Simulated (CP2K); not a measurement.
# A workflow on CHBClNO (SMILES O=C=NBCl)

We compute a geometry optimisation (singlet CHBClNO, PM6), then energy and gradient (doublet CHBClNO+, PM6), then a structure relaxation (doublet CHBClNO+, PM6) of CHBClNO. 

Program for the calculation: CP2K 2026.2.

4 further runs of the same task are left out: 1 that didn't finish, 3 set aside as unsound or not needed.

## 1. The system as given

CHBClNO: 6 atoms, total charge 0, spin state singlet. SMILES: `O=C=NBCl`. The coordinates come from a PBE0-D4/def2-TZVP relaxation. This is one conformer, not always the lowest. The run starts from this shape.

Bond lengths: O1–C2 1.158 Å, C2–N3 1.201 Å, N3–B4 1.405 Å, B4–Cl5 1.751 Å, B4–H6 1.188 Å. Angles: O1–C2–N3 175.5°, C2–N3–B4 151.0°, N3–B4–Cl5 120.8°, N3–B4–H6 120.8°, Cl5–B4–H6 118.4°.

## 2. A geometry optimisation at PM6 (run 1)

Input file molecule.xyz:

```xyz
6

O     -0.576200    -2.573500    -0.042300
C     -0.208400    -1.485700     0.108200
N      0.227800    -0.389200     0.333900
B      0.287300     0.988100     0.065000
Cl    -0.690300     1.696500    -1.203300
H      1.001700     1.700000     0.692200
```

Input file mol.inp:

```
&GLOBAL
  PROJECT_NAME mol
  RUN_TYPE GEO_OPT
  PRINT_LEVEL LOW
&END GLOBAL

&FORCE_EVAL
  METHOD Quickstep
  &DFT
    CHARGE 0
    MULTIPLICITY 1
    &QS
      METHOD PM6
      EPS_DEFAULT 1.0E-10
      &SE
        &COULOMB
          CUTOFF [angstrom] 50
          RC_RANGE [angstrom] 0
        &END COULOMB
        &EXCHANGE
          CUTOFF [angstrom] 50
          RC_RANGE [angstrom] 0
        &END EXCHANGE
      &END SE
    &END QS
    &POISSON
      PERIODIC NONE
      POISSON_SOLVER ANALYTIC
    &END POISSON
    &SCF
      SCF_GUESS ATOMIC
      EPS_SCF 1.0E-07
      MAX_SCF 80
      ADDED_MOS 2
      &DIAGONALIZATION
        ALGORITHM STANDARD
      &END DIAGONALIZATION
      &MIXING
        METHOD DIRECT_P_MIXING
        ALPHA 0.4
      &END MIXING
    &END SCF
    &PRINT
      &MOMENTS
        PERIODIC F
        REFERENCE COM
        MAX_MOMENT 1
      &END MOMENTS
      &MULLIKEN OFF
      &END MULLIKEN
      &HIRSHFELD OFF
      &END HIRSHFELD
    &END PRINT
  &END DFT
  &SUBSYS
    &CELL
      ABC [angstrom] 11.7 14.3 11.9
      PERIODIC NONE
    &END CELL
    &TOPOLOGY
      COORD_FILE_NAME molecule.xyz
      COORD_FILE_FORMAT XYZ
      &CENTER_COORDINATES
      &END CENTER_COORDINATES
    &END TOPOLOGY
  &END SUBSYS
&END FORCE_EVAL

&MOTION
  &GEO_OPT
    OPTIMIZER BFGS
    MAX_ITER 100
    MAX_FORCE 4.5E-04
    RMS_FORCE 3.0E-04
  &END GEO_OPT
  &PRINT
    &TRAJECTORY
      &EACH
        GEO_OPT 1
      &END EACH
    &END TRAJECTORY
    &FORCES ON
      &EACH
        GEO_OPT 1
      &END EACH
    &END FORCES
    &RESTART OFF
    &END RESTART
    &RESTART_HISTORY OFF
    &END RESTART_HISTORY
  &END PRINT
&END MOTION
```

Launch:

```
OMP_NUM_THREADS=1 cp2k.psmp mol.inp > mol.out
```

Output:

```text
CP2K| version string:                                       CP2K version 2026.2
[...]
 GLOBAL| Method name                                                        CP2K
[...]
 GLOBAL| Run type                                                        GEO_OPT
[...]
                             - Atoms:                                          6
[...]
                             - Spherical basis functions:                     26
[...]
 Number of electrons:                                                         26
[...]
     1 P_Mix/Diag. 0.40E+00    0.0     0.76506596       -28.5247866685 -2.85E+01
[...]
  *** SCF run converged in    18 steps ***
[...]
 ENERGY| Total FORCE_EVAL ( QS ) energy [hartree]            -33.743324483504544
[...]
 OPT| Step number                                                              0
[...]
 OPT| Total energy [hartree]                                      -33.7433244835
[...]
 OPT| Step number                                                              8
[...]
 OPT| Total energy [hartree]                                      -33.7462999175
[...]
 OPT| Step number                                                              9
[...]
 OPT| Total energy [hartree]                                      -33.7463008720
[...]
 ***                    GEOMETRY OPTIMIZATION COMPLETED                      ***
[...]
     8 DIIS/Diag.  0.10E-06    0.0     0.00000005       -33.7463008720 -1.01E-12
  *** SCF run converged in     8 steps ***
  Core-core repulsion energy [eV]:                           1474.89057135200824
  Core Hamiltonian energy [eV]:                             -1480.10646432528438
  Two-electron integral energy [eV]:                        -1826.13530758971706
  Electronic energy [eV]:                                   -2393.17411812014279
  Total energy [eV]:                                         -918.28354676813478
  Atomic reference energy [eV]:                               915.26760769834561
  Heat of formation [kcal/mol]:                               -69.54921268733757
[...]
 SE_DIPOLE| Moment [Debye]         -0.58395263      -0.46955972      -0.54175611
 SE_DIPOLE| Derivative [a.u.]       0.00000000       0.00000000       0.00000000
 ENERGY| Total FORCE_EVAL ( QS ) energy [hartree]            -33.746300872047861
[...]
```

It took 0.46 s on 1 thread of Arm Neoverse V1, shared host.

Steps, from the record of the run:

```csv
step,energy from the first frame kept (eV),largest force (eV/Å)
1,0.0000,0.5089
2,-0.0029,0.1632
3,-0.0036,0.0905
4,-0.0039,0.1025
5,-0.0046,0.0907
6,-0.0050,0.1065
7,-0.0053,0.0855
8,-0.0054,0.0383
9,-0.0054,0.0087
10,-0.0054,0.0087
```

After the run. Bond lengths: O1–C2 1.171 Å, C2–N3 1.233 Å, N3–B4 1.420 Å, B4–Cl5 1.775 Å, B4–H6 1.186 Å. Angles: O1–C2–N3 168.4°, C2–N3–B4 144.7°, N3–B4–Cl5 118.9°, N3–B4–H6 120.2°, Cl5–B4–H6 120.9°.

## 3. The doublet cation: energy and gradient at PM6 (run 2)

Input file molecule.xyz:

```xyz
6

O      5.103804     5.011133     6.149382
C      5.452554     6.122096     6.270951
N      5.962209     7.200849     6.580792
B      6.001751     8.590280     6.289107
Cl     4.976452     9.222643     4.986134
H      6.710927     9.309694     6.910632
```

Input file calc.inp:

```
&FORCE_EVAL
    METHOD Quickstep
    &DFT
        CHARGE 1
        MULTIPLICITY 2
        UKS T
        &QS
            METHOD PM6
            EPS_DEFAULT 1.0E-10
            &SE
                &COULOMB
                    CUTOFF [angstrom] 50
                    RC_RANGE [angstrom] 0
                &END
                &EXCHANGE
                    CUTOFF [angstrom] 50
                    RC_RANGE [angstrom] 0
                &END
            &END
        &END
        # cluster boundary conditions
        &POISSON
            PERIODIC NONE
            POISSON_SOLVER ANALYTIC
        &END
        &SCF
            SCF_GUESS ATOMIC
            EPS_SCF 1.0E-07
            MAX_SCF 100
            &DIAGONALIZATION
                ALGORITHM STANDARD
            &END
            &MIXING
                METHOD DIRECT_P_MIXING
                ALPHA 0.4
            &END
        &END
        # extra output
        &PRINT
            &MOMENTS
                PERIODIC F
                REFERENCE COM
                MAX_MOMENT 1
            &END
            &MO ON
                ENERGIES T
                OCCUPATION_NUMBERS T
                NDIGITS 6
                &EACH
                    QS_SCF 0
                &END
                ADD_LAST NUMERIC
            &END
            &HIRSHFELD OFF
            &END
        &END
    &END
    # structure
    &SUBSYS
        &CELL
            ABC 11.7 14.3 11.9
            PERIODIC NONE
        &END
        &TOPOLOGY
            COORD_FILE_NAME molecule.xyz
            COORD_FILE_FORMAT XYZ
            &CENTER_COORDINATES
            &END
        &END
    &END
    # extra output
    &PRINT
        &FORCES ON
        &END
    &END
&END

&GLOBAL
    PROJECT_NAME calc
    RUN_TYPE ENERGY_FORCE
    PRINT_LEVEL MEDIUM
&END
```

Launch:

```
OMP_NUM_THREADS=1 cp2k.psmp -i calc.inp > calc.out 2>&1
```

Output:

```text
CP2K| version string:                                       CP2K version 2026.2
 CP2K| Input file name                                                  calc.inp

[... 204 lines left out ...]
  Step     Update method      Time    Convergence         Total energy    Change
[... 109 lines left out ...]
  Total energy [eV]:                                         -907.19044219444856
[... 2 lines left out ...]
  Heat of formation [kcal/mol]:                               186.26387620643430
[... 5 lines left out ...]
 *  \___/     SCF run NOT converged. To continue the calculation regardless,   *
 *    |             please set the keyword IGNORE_CONVERGENCE_FAILURE.         *
[... 5 lines left out ...]
 ===== Routine Calling Stack =====

            4 scf_env_do_scf
            3 qs_energies
            2 qs_forces
            1 CP2K

Program received signal SIGABRT: Process abort signal.

Backtrace for this error:
#0  0x41b301bdf957 in ???
#1  0x41b322494cac in __pthread_kill_implementation
#2  0x41b32243bfb7 in raise
#3  0x41b322425d37 in abort
#4  0x41b3022b2d83 in ???
#5  0x41b3022b4297 in ???
#6  0x41b3031899ab in ???
#7  0x41b303193c7b in ???
#8  0x41b30300555b in ???
#9  0x41b301e94d13 in ???
#10  0x41b301c8a0cf in ???
#11  0x41b30256745f in ???
#12  0x41b302569d0b in ???
#13  0x41b301c80db3 in ???
#14  0x41b301c7ef13 in ???
#15  0x41b322426573 in __libc_start_call_main
#16  0x41b322426657 in __libc_start_main_impl
#17  0x41b301c7f06f in ???
#18  0xffffffffffffffff in ???
```

Wall time 0.42 s (1 thread of Arm Neoverse V1, shared host).

The run stopped without converging.

## 4. The doublet cation: a structure relaxation at PM6 (run 3)

molecule.xyz is that of step 3.

Input file run.inp:

```
&GLOBAL
  PROJECT_NAME run
  RUN_TYPE GEO_OPT
  PRINT_LEVEL LOW
&END GLOBAL

&FORCE_EVAL
  METHOD QUICKSTEP
  &DFT
    CHARGE 1
    MULTIPLICITY 2
    LSD T
    &QS
      METHOD PM6
      EPS_DEFAULT 1.0E-10
      &SE
        &COULOMB
          CUTOFF [angstrom] 50
          RC_RANGE [angstrom] 0
        &END COULOMB
        &EXCHANGE
          CUTOFF [angstrom] 50
          RC_RANGE [angstrom] 0
        &END EXCHANGE
      &END SE
    &END QS
    &POISSON
      PERIODIC NONE
      POISSON_SOLVER ANALYTIC
    &END POISSON
    &SCF
      SCF_GUESS ATOMIC
      EPS_SCF 1.0E-07
      MAX_SCF 100
      &DIAGONALIZATION
        ALGORITHM STANDARD
      &END DIAGONALIZATION
      &MIXING
        METHOD DIRECT_P_MIXING
        ALPHA 0.4
      &END MIXING
    &END SCF
    &PRINT
      &MOMENTS
        PERIODIC F
        REFERENCE COM
        MAX_MOMENT 1
      &END MOMENTS
      &MULLIKEN OFF
      &END MULLIKEN
      &HIRSHFELD OFF
      &END HIRSHFELD
    &END PRINT
  &END DFT
  &SUBSYS
    &CELL
      ABC [angstrom] 11.7 14.3 11.9
      PERIODIC NONE
    &END CELL
    &TOPOLOGY
      COORD_FILE_NAME molecule.xyz
      COORD_FILE_FORMAT XYZ
      &CENTER_COORDINATES
      &END CENTER_COORDINATES
    &END TOPOLOGY
  &END SUBSYS
&END FORCE_EVAL

&MOTION
  &GEO_OPT
    OPTIMIZER BFGS
    MAX_ITER 100
    MAX_FORCE 4.5E-04
    RMS_FORCE 3.0E-04
  &END GEO_OPT
  &PRINT
    &TRAJECTORY
      &EACH
        GEO_OPT 1
      &END EACH
    &END TRAJECTORY
    &FORCES ON
      &EACH
        GEO_OPT 1
      &END EACH
    &END FORCES
    &RESTART OFF
    &END RESTART
    &RESTART_HISTORY OFF
    &END RESTART_HISTORY
  &END PRINT
&END MOTION
```

Launch:

```
OMP_NUM_THREADS=1 cp2k.psmp run.inp > run.out
```

Output:

```text
CP2K| version string:                                       CP2K version 2026.2
 CP2K| Input file name                                                   run.inp

[... 86 lines left out ...]
  Step     Update method      Time    Convergence         Total energy    Change
[... 109 lines left out ...]
  Total energy [eV]:                                         -907.19044219444856
[... 2 lines left out ...]
  Heat of formation [kcal/mol]:                               186.26387620643430
[... 5 lines left out ...]
 *  \___/     SCF run NOT converged. To continue the calculation regardless,   *
 *    |             please set the keyword IGNORE_CONVERGENCE_FAILURE.         *
[... 5 lines left out ...]
 ===== Routine Calling Stack =====

            7 scf_env_do_scf
            6 qs_energies
            5 qs_forces
            4 cp_eval_at
            3 geoopt_bfgs
            2 cp_geo_opt
            1 CP2K

Program received signal SIGABRT: Process abort signal.

Backtrace for this error:
#0  0x5bcf3949f957 in ???
#1  0x5bcf59d54cac in __pthread_kill_implementation
#2  0x5bcf59cfbfb7 in raise
#3  0x5bcf59ce5d37 in abort
#4  0x5bcf39b72d83 in ???
#5  0x5bcf39b74297 in ???
#6  0x5bcf3aa499ab in ???
#7  0x5bcf3aa53c7b in ???
#8  0x5bcf3a8c555b in ???
#9  0x5bcf39754d13 in ???
#10  0x5bcf3954a0cf in ???
#11  0x5bcf3b01f98b in ???
#12  0x5bcf3bce14c3 in ???
#13  0x5bcf3b01ed83 in ???
#14  0x5bcf39e26f57 in ???
#15  0x5bcf39e29d0b in ???
#16  0x5bcf39540db3 in ???
#17  0x5bcf3953ef13 in ???
#18  0x5bcf59ce6573 in __libc_start_call_main
#19  0x5bcf59ce6657 in __libc_start_main_impl
#20  0x5bcf3953f06f in ???
#21  0xffffffffffffffff in ???
```

Wall time 0.42 s (1 thread of Arm Neoverse V1, shared host).

No converged result was reached.

## 5. Outcome

```
                           quantity                      value
run 1, PM6: total energy at the end               -33.74630 Eh
          run 1, PM6: dipole moment                     0.92 D
      run 1, PM6: heat of formation             -69.5 kcal/mol
              doublet cation, run 2  no result (not converged)
              doublet cation, run 3  no result (not converged)
```

The optimisation (run 1, PM6) took 9 steps. 2 of the 3 runs did not end normally.
